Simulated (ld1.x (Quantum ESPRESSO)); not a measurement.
# A TM potential for germanium, from input to tests

Task: generate the file, and judge it by its errors in other configurations, its logarithmic derivatives, its ghosts and its cutoff.

The numbers are computed with ld1.x (Quantum ESPRESSO) 7.5 (PBE, scalar-relativistic, spin-unpolarised reference atom).

## (1) The design

Typed settings, in words:

```json
{
  "element": "germanium (Ge, Z = 32)",
  "type": "norm-conserving Troullier–Martins (Kleinman–Bylander form)",
  "frozen core": "[Ar]",
  "valence charge": "14",
  "reference configuration": "3d10 4s2 4p2",
  "partial waves": "4p (bound): rc 2.40 bohr; 3d (bound): rc 0.60 bohr; 4s (bound): rc 1.50 bohr",
  "local potential": "the s channel",
  "core correction": "not asked for"
}
```

An earlier all-electron run gives the scale for the radii.

All-electron outer shells of the reference configuration (PBE, scalar-relativistic, ld1.x):

```csv
shell,level (eV),outermost node (bohr),outermost maximum (bohr)
3s,-168.49,0.26,0.54
3p,-115.62,0.23,0.54
3d,-29.31,–,0.50
4s,-11.73,0.77,1.75
4p,-3.90,0.82,2.22
```

## (2) Generating the potential

Contents of Ge.in:

```
 &input
   title='Ge', zed=32., rel=1, dft='PBE', iswitch=3,
   config='[Ar] 3d10 4s2 4p2',
   nld=3, rlderiv=2.60, eminld=-4.0, emaxld=5.0, deld=0.02
 /
 &inputp
   pseudotype=2, tm=.true., lloc=0,
   nlcc=.false.,
   file_pseudopw='Ge.UPF', file_wfcaegen='ae.wfc', file_wfcncgen='nc.wfc', file_beta='beta', file_chi='chi'
 /
3
4P  2  1   2.00   0.00  2.40  2.40  0.0
3D  3  2  10.00   0.00  0.60  0.60  0.0
4S  1  0   2.00   0.00  1.50  1.50  0.0
 &test
   configts(1)='3d10 4s2 4p2'
 /
```

On the command line:

```bash
$ ld1.x < Ge.in > Ge.out
```

Output in Ge.out (without the banner and most projector matrices):

```text
     Program LD1 v.7.5
     --------------------------- All-electron run ----------------------------

     Ge
     scalar relativistic calculation

     atomic number is 32.00
     dft =PBE   lsd =0 sic =0 latt =0  beta=0.20 tr2=1.0E-14
     Exchange-correlation= PBE
                           (   1   4   3   4   0   0   0)
     mesh =1207 r(mesh) = 100.41023 a.u. xmin = -7.00 dx = 0.01250
     1 Ry =  13.60569312 eV, c = 137.03599908

     n l     nl                  e(Ry)          e(Ha)          e(eV)
     1 0     1S 1( 2.00)      -805.6314      -402.8157    -10961.1741
     2 0     2S 1( 2.00)      -100.8250       -50.4125     -1371.7939
     2 1     2P 1( 6.00)       -88.1036       -44.0518     -1198.7111
     3 0     3S 1( 2.00)       -12.3839        -6.1919      -168.4909
     3 1     3P 1( 6.00)        -8.4979        -4.2490      -115.6205
     3 2     3D 1(10.00)        -2.1543        -1.0772       -29.3109
     4 0     4S 1( 2.00)        -0.8622        -0.4311       -11.7311
     4 1     4P 1( 2.00)        -0.2863        -0.1431        -3.8953

     final scf error:  3.0E-15 reached in  36 iterations

     Etot =   -4197.669992 Ry,   -2098.834996 Ha,  -57112.209742 eV

     Ekin =    4273.695468 Ry,    2136.847734 Ha,   58146.589038 eV
     Encl =  -10116.689522 Ry,   -5058.344761 Ha, -137644.573051 eV
     Eh   =    1804.321722 Ry,     902.160861 Ha,   24549.047641 eV
     Exc  =    -158.997660 Ry,     -79.498830 Ha,   -2163.273369 eV

     normalization and overlap integrals

     s(1S/1S) =  1.000000  <r> =   0.0470  <r2> =    0.0030  r(max) =   0.0309
     s(2S/2S) =  1.000000  <r> =   0.2100  <r2> =    0.0520  r(max) =   0.1754
     s(2P/2P) =  1.000000  <r> =   0.1837  <r2> =    0.0414  r(max) =   0.1418
     s(3S/3S) =  1.000000  <r> =   0.6242  <r2> =    0.4495  r(max) =   0.5402
     s(3P/3P) =  1.000000  <r> =   0.6470  <r2> =    0.4929  r(max) =   0.5402
     s(3D/3D) =  1.000000  <r> =   0.7365  <r2> =    0.6969  r(max) =   0.5012
     s(4S/4S) =  1.000000  <r> =   2.1162  <r2> =    5.1841  r(max) =   1.7494
     s(4P/4P) =  1.000000  <r> =   2.8993  <r2> =   10.0650  r(max) =   2.2184

     ------------------------ End of All-electron run ------------------------

     --------------------- Generating NC pseudopotential ---------------------

      Generating local pot.: lloc=0, matching radius rcloc =   1.5000

      Wfc   4P  rcut= 2.421  Using Troullier-Martins method

      Wfc   3D  rcut= 0.597  Using Troullier-Martins method

     ------------------- End of pseudopotential generation -------------------

     [... the all-electron block is printed once more ...]


     Computing logarithmic derivative in   2.59357
     Computing logarithmic derivative in   2.59357
     Computing the partial wave expansion
       no projector for channel:   0
     R is outside the sphere for l=    1 j= 0.00
     R is outside the sphere for l=    2 j= 0.00

     ---------------------- Testing the pseudopotential ----------------------

     Ge
     scalar relativistic calculation

     atomic number is 32.00   valence charge is 14.00
     dft =PBE   lsd =0 sic =0 latt =0  beta=0.20 tr2=1.0E-14
     mesh =1207 r(mesh) = 100.41023 xmin = -7.00 dx = 0.01250

     n l     nl             e AE (Ry)        e PS (Ry)    De AE-PS (Ry)
     3 2     3D   1(10.00)       -2.15431       -2.15404       -0.00028
     1 0     4S   1( 2.00)       -0.86222       -0.86222        0.00000
     2 1     4P   1( 2.00)       -0.28630       -0.28630        0.00000

     eps = 7.0E-15  iter = 27

     Etot =   -4197.669992 Ry,   -2098.834996 Ha,  -57112.209742 eV
     Etotps =  -186.306919 Ry,     -93.153460 Ha,   -2534.834770 eV

     Ekin =     288.982831 Ry,     144.491415 Ha,    3931.811711 eV
     Encl =    -290.362024 Ry,    -145.181012 Ha,   -3950.576597 eV
     Ehrt =     169.406961 Ry,      84.703480 Ha,    2304.899121 eV
     Ecxc =     -23.131428 Ry,     -11.565714 Ha,    -314.719108 eV
     Epseu=    -331.203258 Ry,    -165.601629 Ha,   -4506.249896 eV

     ---------------------- End of pseudopotential test ----------------------
```

Wall time 1.8 s (1 thread of Neoverse-V1, shared host). (Generation and the later configuration tests together.)

All-electron and pseudo partial waves u(r) = r·R(r), from the program's wave files:

```tsv
r (bohr)	4s AE	4s PS
0.120	0.1982	0.0261
0.240	0.0269	0.0543
0.360	-0.2642	0.0866
0.480	-0.3461	0.1254
0.600	-0.2532	0.1733
0.720	-0.0776	0.2327
0.840	0.1166	0.3050
0.960	0.2959	0.3894
1.080	0.4458	0.4811
1.200	0.5628	0.5715
1.320	0.6484	0.6493
1.440	0.7062	0.7062
1.560	0.7408	0.7408
1.680	0.7564	0.7564
1.800	0.7568	0.7568
1.920	0.7452	0.7452
2.040	0.7247	0.7247
2.160	0.6975	0.6975
2.280	0.6656	0.6656
2.400	0.6306	0.6306
2.520	0.5939	0.5939
2.640	0.5564	0.5564
2.760	0.5190	0.5190
2.880	0.4822	0.4822
3.000	0.4465	0.4465
3.120	0.4122	0.4122
```

## (3) Testing the new file in other configurations

Contents of Ge.test.in:

```
 &input
   title='Ge', zed=32., rel=1, dft='PBE', iswitch=2,
   config='[Ar] 3d10 4s2 4p2'
 /
 &test
   file_pseudo='Ge.UPF', nconf=8,
   configts(1)='3d10 4s2 4p2',
   configts(2)='3d10 4s2 4p1',
   configts(3)='3d10 4s2 4p0',
   configts(4)='3d10 4s1 4p0',
   configts(5)='3d10 4s1 4p3',
   configts(6)='3d10 4s0 4p4',
   configts(7)='3d10 4s0 4p0',
   configts(8)='3d9 4s2 4p3'
 /
```

On the command line:

```bash
$ ld1.x < Ge.test.in > Ge.test.out
```

Ge.test.out, the pseudopotential blocks, each with the warnings that came before it:

```text
     BEWARE! Errors in PS-KS equations
     ---------------------- Testing the pseudopotential ----------------------

     Ge
     scalar relativistic calculation

     atomic number is 32.00   valence charge is 14.00
     dft =PBE   lsd =0 sic =0 latt =0  beta=0.20 tr2=1.0E-14
     mesh =1207 r(mesh) = 100.41023 xmin = -7.00 dx = 0.01250

     n l     nl             e AE (Ry)        e PS (Ry)    De AE-PS (Ry)
     3 2     3D   1(10.00)       -2.15431       -2.15404       -0.00028
     1 0     4S   1( 2.00)       -0.86222       -0.86222        0.00000
     2 1     4P   1( 2.00)       -0.28630       -0.28630        0.00000

     eps = 2.1E-15  iter = 23

     Etot =   -4197.669992 Ry,   -2098.834996 Ha,  -57112.209742 eV
     Etotps =  -186.306919 Ry,     -93.153460 Ha,   -2534.834771 eV

     Ekin =     288.982834 Ry,     144.491417 Ha,    3931.811754 eV
     Encl =    -290.362024 Ry,    -145.181012 Ha,   -3950.576596 eV
     Ehrt =     169.406961 Ry,      84.703480 Ha,    2304.899122 eV
     Ecxc =     -23.131428 Ry,     -11.565714 Ha,    -314.719109 eV
     Epseu=    -331.203262 Ry,    -165.601631 Ha,   -4506.249941 eV

     ---------------------- End of pseudopotential test ----------------------

     ---------------------- Testing the pseudopotential ----------------------

     Ge
     scalar relativistic calculation

     atomic number is 32.00   valence charge is 14.00
     dft =PBE   lsd =0 sic =0 latt =0  beta=0.20 tr2=1.0E-14
     mesh =1207 r(mesh) = 100.41023 xmin = -7.00 dx = 0.01250

     n l     nl             e AE (Ry)        e PS (Ry)    De AE-PS (Ry)
     3 2     3D   1(10.00)       -2.81637       -2.81240       -0.00397
     1 0     4S   1( 2.00)       -1.45956       -1.45952       -0.00005
     2 1     4P   1( 1.00)       -0.82628       -0.82629        0.00001

     eps = 2.1E-15  iter = 20

     Etot =   -4197.122869 Ry,   -2098.561434 Ha,  -57104.765750 eV
     Etotps =  -185.759721 Ry,     -92.879861 Ha,   -2527.389764 eV
     dEtot_ae =       0.547123 Ry
     dEtot_ps =       0.547198 Ry,   Delta E=      -0.000075 Ry

     Ekin =     288.795943 Ry,     144.397972 Ha,    3929.268982 eV
     Encl =    -281.062737 Ry,    -140.531368 Ha,   -3824.053346 eV
     Ehrt =     160.693947 Ry,      80.346974 Ha,    2186.352530 eV
     Ecxc =     -22.699777 Ry,     -11.349889 Ha,    -308.846200 eV
     Epseu=    -331.487098 Ry,    -165.743549 Ha,   -4510.111729 eV

     ---------------------- End of pseudopotential test ----------------------

     ---------------------- Testing the pseudopotential ----------------------

     Ge
     scalar relativistic calculation

     atomic number is 32.00   valence charge is 14.00
     dft =PBE   lsd =0 sic =0 latt =0  beta=0.20 tr2=1.0E-14
     mesh =1207 r(mesh) = 100.41023 xmin = -7.00 dx = 0.01250

     n l     nl             e AE (Ry)        e PS (Ry)    De AE-PS (Ry)
     3 2     3D   1(10.00)       -3.61570       -3.60454       -0.01116  !
     1 0     4S   1( 2.00)       -2.14976       -2.14927       -0.00049
     2 1     4P   1( 0.00)       -1.45571       -1.45548       -0.00023

     eps = 2.8E-15  iter = 20

     Etot =   -4195.988126 Ry,   -2097.994063 Ha,  -57089.326796 eV
     Etotps =  -184.624877 Ry,     -92.312439 Ha,   -2511.949423 eV
     dEtot_ae =       1.681865 Ry
     dEtot_ps =       1.682042 Ry,   Delta E=      -0.000177 Ry

     Ekin =     288.630083 Ry,     144.315042 Ha,    3927.012337 eV
     Encl =    -269.823897 Ry,    -134.911948 Ha,   -3671.141138 eV
     Ehrt =     150.929224 Ry,      75.464612 Ha,    2053.496703 eV
     Ecxc =     -22.202250 Ry,     -11.101125 Ha,    -302.077001 eV
     Epseu=    -332.158037 Ry,    -166.079019 Ha,   -4519.240323 eV

     ---------------------- End of pseudopotential test ----------------------

     Warning: n=3, l=2 expected 0 nodes, found 1
     ---------------------- Testing the pseudopotential ----------------------

     Ge
     scalar relativistic calculation

     atomic number is 32.00   valence charge is 14.00
     dft =PBE   lsd =0 sic =0 latt =0  beta=0.20 tr2=1.0E-14
     mesh =1207 r(mesh) = 100.41023 xmin = -7.00 dx = 0.01250

     n l     nl             e AE (Ry)        e PS (Ry)    De AE-PS (Ry)
     3 2     3D   1(10.00)       -4.63739       -4.61599       -0.02140  !
     1 0     4S   1( 1.00)       -2.97339       -2.96879       -0.00461
     2 1     4P   1( 0.00)       -2.20993       -2.20665       -0.00328

     eps = 8.5E-15  iter = 28

     Etot =   -4193.431031 Ry,   -2096.715516 Ha,  -57054.535744 eV
     Etotps =  -182.069640 Ry,     -91.034820 Ha,   -2477.183643 eV
     dEtot_ae =       4.238961 Ry
     dEtot_ps =       4.237280 Ry,   Delta E=       0.001681 Ry

     Ekin =     289.636918 Ry,     144.818459 Ha,    3940.711022 eV
     Encl =    -255.493719 Ry,    -127.746860 Ha,   -3476.169139 eV
     Ehrt =     139.390377 Ry,      69.695189 Ha,    1896.502696 eV
     Ecxc =     -21.572040 Ry,     -10.786020 Ha,    -293.502563 eV
     Epseu=    -334.031175 Ry,    -167.015587 Ha,   -4544.725659 eV

     ---------------------- End of pseudopotential test ----------------------

     ---------------------- Testing the pseudopotential ----------------------

     Ge
     scalar relativistic calculation

     atomic number is 32.00   valence charge is 14.00
     dft =PBE   lsd =0 sic =0 latt =0  beta=0.20 tr2=1.0E-14
     mesh =1207 r(mesh) = 100.41023 xmin = -7.00 dx = 0.01250

     n l     nl             e AE (Ry)        e PS (Ry)    De AE-PS (Ry)
     3 2     3D   1(10.00)       -2.28210       -2.28118       -0.00092
     1 0     4S   1( 1.00)       -0.93246       -0.93190       -0.00056
     2 1     4P   1( 3.00)       -0.33685       -0.33681       -0.00004

     eps = 9.8E-15  iter = 24

     Etot =   -4197.084042 Ry,   -2098.542021 Ha,  -57104.237489 eV
     Etotps =  -185.721173 Ry,     -92.860587 Ha,   -2526.865292 eV
     dEtot_ae =       0.585950 Ry
     dEtot_ps =       0.585746 Ry,   Delta E=       0.000204 Ry

     Ekin =     289.908456 Ry,     144.954228 Ha,    3944.405483 eV
     Encl =    -288.554635 Ry,    -144.277318 Ha,   -3925.985818 eV
     Ehrt =     167.870323 Ry,      83.935162 Ha,    2283.992103 eV
     Ecxc =     -23.029144 Ry,     -11.514572 Ha,    -313.327465 eV
     Epseu=    -331.916173 Ry,    -165.958087 Ha,   -4515.949595 eV

     ---------------------- End of pseudopotential test ----------------------

     ---------------------- Testing the pseudopotential ----------------------

     Ge
     scalar relativistic calculation

     atomic number is 32.00   valence charge is 14.00
     dft =PBE   lsd =0 sic =0 latt =0  beta=0.20 tr2=1.0E-14
     mesh =1207 r(mesh) = 100.41023 xmin = -7.00 dx = 0.01250

     n l     nl             e AE (Ry)        e PS (Ry)    De AE-PS (Ry)
     3 2     3D   1(10.00)       -2.40106       -2.40033       -0.00074
     1 0     4S   1( 0.00)       -0.99555       -0.99434       -0.00121
     2 1     4P   1( 4.00)       -0.38263       -0.38251       -0.00012

     eps = 9.7E-15  iter = 15

     Etot =   -4196.479660 Ry,   -2098.239830 Ha,  -57096.014458 eV
     Etotps =  -185.117551 Ry,     -92.558775 Ha,   -2518.652589 eV
     dEtot_ae =       1.190331 Ry
     dEtot_ps =       1.189368 Ry,   Delta E=       0.000963 Ry

     Ekin =     290.885169 Ry,     145.442584 Ha,    3957.694341 eV
     Encl =    -286.873652 Ry,    -143.436826 Ha,   -3903.114878 eV
     Ehrt =     166.457845 Ry,      83.228922 Ha,    2264.774353 eV
     Ecxc =     -22.942355 Ry,     -11.471178 Ha,    -312.146644 eV
     Epseu=    -332.644557 Ry,    -166.322278 Ha,   -4525.859761 eV

     ---------------------- End of pseudopotential test ----------------------

     ---------------------- Testing the pseudopotential ----------------------

     Ge
     scalar relativistic calculation

     atomic number is 32.00   valence charge is 14.00
     dft =PBE   lsd =0 sic =0 latt =0  beta=0.20 tr2=1.0E-14
     mesh =1207 r(mesh) = 100.41023 xmin = -7.00 dx = 0.01250

     n l     nl             e AE (Ry)        e PS (Ry)    De AE-PS (Ry)
     3 2     3D   1(10.00)       -5.73553       -5.70245       -0.03307  !
     1 0     4S   1( 0.00)       -3.84393       -3.83054       -0.01339  !
     2 1     4P   1( 0.00)       -3.00875       -2.99763       -0.01112  !

     eps = 4.0E-16  iter =  7

     Etot =   -4190.024885 Ry,   -2095.012443 Ha,  -57008.192764 eV
     Etotps =  -178.672106 Ry,     -89.336053 Ha,   -2430.957850 eV
     dEtot_ae =       7.645107 Ry
     dEtot_ps =       7.634813 Ry,   Delta E=       0.010294 Ry

     Ekin =     290.905970 Ry,     145.452985 Ha,    3957.977353 eV
     Encl =    -240.151764 Ry,    -120.075882 Ha,   -3267.431205 eV
     Ehrt =     127.919189 Ry,      63.959594 Ha,    1740.429226 eV
     Ecxc =     -20.964917 Ry,     -10.482459 Ha,    -285.242232 eV
     Epseu=    -336.380583 Ry,    -168.190292 Ha,   -4576.690991 eV

     ---------------------- End of pseudopotential test ----------------------

     ---------------------- Testing the pseudopotential ----------------------

     Ge
     scalar relativistic calculation

     atomic number is 32.00   valence charge is 14.00
     dft =PBE   lsd =0 sic =0 latt =0  beta=0.20 tr2=1.0E-14
     mesh =1207 r(mesh) = 100.41023 xmin = -7.00 dx = 0.01250

     n l     nl             e AE (Ry)        e PS (Ry)    De AE-PS (Ry)
     3 2     3D   1( 9.00)       -2.87521       -3.01828        0.14307  !
     1 0     4S   1( 2.00)       -1.03148       -1.03086       -0.00062
     2 1     4P   1( 3.00)       -0.37973       -0.37714       -0.00260

     eps = 6.1E-15  iter = 31

     Etot =   -4195.492471 Ry,   -2097.746235 Ha,  -57082.583060 eV
     Etotps =  -184.059689 Ry,     -92.029845 Ha,   -2504.259648 eV
     dEtot_ae =       2.177521 Ry
     dEtot_ps =       2.247230 Ry,   Delta E=      -0.069709 Ry

     Ekin =     273.598716 Ry,     136.799358 Ha,    3722.500170 eV
     Encl =    -284.407545 Ry,    -142.203772 Ha,   -3869.561776 eV
     Ehrt =     160.303383 Ry,      80.151691 Ha,    2181.038629 eV
     Ecxc =     -22.035654 Ry,     -11.017827 Ha,    -299.810348 eV
     Epseu=    -311.518589 Ry,    -155.759294 Ha,   -4238.426322 eV

     ---------------------- End of pseudopotential test ----------------------
```

Energies count from the reference configuration 3d10 4s2 4p2; the error is all-electron less pseudo. A star marks tests that logged a warning.

| valence configuration | charge | ΔE all-electron (eV) | error AE − PS (meV) |
| --- | --- | --- | --- |
| 3d10 4s2 4p1 | +1 | 7.444 | -1.0 |
| 3d10 4s2 4p0 | +2 | 22.883 | -2.4 |
| 3d10 4s1 4p0 * | +3 | 57.674 | +23 |
| 3d10 4s1 4p3 | 0 | 7.972 | +2.8 |
| 3d10 4s0 4p4 | 0 | 16.195 | +13 |
| 3d10 4s0 4p0 | +4 | 104.017 | +140 |
| 3d9 4s2 4p3 | 0 | 29.627 | -948 |

## (4) Does it scatter like the atom?

Taken from the files of the generation run. The phase is arctan(r·u′/u) with u = r·R, unwrapped, with energies in Ry. A pole is an energy at which the radial function vanishes at the test radius. The pseudo phase is shifted by a multiple of π to meet the all-electron one at the reference energy. Levels narrower than the energy grid can be missing from the poles. The last column is the largest difference on the grid between −1 and +1 Ry.

| channel | radius (bohr) | reference (Ry) | poles AE | poles PS | window around the reference with phases within 0.05 rad (Ry) | largest difference near zero (rad) |
| --- | --- | --- | --- | --- | --- | --- |
| s | 2.59 | -0.86 | 0.07 | 0.06 | below 2.3 | 0.004 |
| p | 2.59 | -0.29 | 1.20 | 1.20 | below 3.9 | 0.000 |
| d | 2.59 | -2.15 | -2.13, 3.21 | -2.13, 3.93 | below 0.2 | 0.228 |

Phases (rad) along the scan:

```tsv
E (Ry)	d AE	d PS	s AE	s PS
-4.00	1.379	1.379	1.343	1.343
-3.52	1.366	1.366	1.319	1.319
-3.04	1.349	1.349	1.286	1.286
-2.56	1.320	1.321	1.234	1.234
-2.08	-1.727	-1.725	1.139	1.138
-1.60	-1.835	-1.833	0.894	0.892
-1.12	-1.882	-1.878	-0.176	-0.177
-0.64	-1.945	-1.937	-1.256	-1.257
-0.16	-2.050	-2.030	-1.510	-1.512
0.32	-2.268	-2.206	-1.620	-1.623
0.80	-2.855	-2.627	-1.695	-1.699
1.28	-3.876	-3.535	-1.764	-1.772
1.76	-4.355	-4.183	-1.847	-1.865
2.24	-4.544	-4.439	-1.976	-2.022
2.72	-4.644	-4.564	-2.236	-2.391
3.20	-4.711	-4.638	-2.920	-3.377
3.68	-4.764	-4.690	-3.874	-4.144
4.16	-4.816	-4.731	-4.282	-4.410
4.64	-4.874	-4.767	-4.450	-4.530
```

## (5) Plane-wave convergence, by spherical Bessel functions

This step uses the generator's waves and projectors in a separate script. Basis: spherical Bessel functions vanishing at 20 bohr, q² up to the cutoff; potential fixed at the reference.

Even at 400 Ry an occupied level stays 20 mRy from its reference, so no cutoffs are read. The ghost test is not conclusive.

## (6) What came out

| quantity | value |
| --- | --- |
| cutoffs | not determined |
| bound ghosts | not determined |
| largest test error (AE − PS) | -948 meV, for 3d9 4s2 4p3 |
| largest phase difference near zero energy, channels read | 0.228 rad |

In words: By total energies transferability is poor: the largest error is 948 meV on 29.6 eV, for 3d9 4s2 4p3. Even at 400 Ry an occupied level stays 20 mRy from its reference, so no cutoffs are read. Ghosts could not be judged. Of the channels read, d scatters worst near zero energy, by up to 0.23 rad. All of this concerns the isolated atom, not yet a solid.
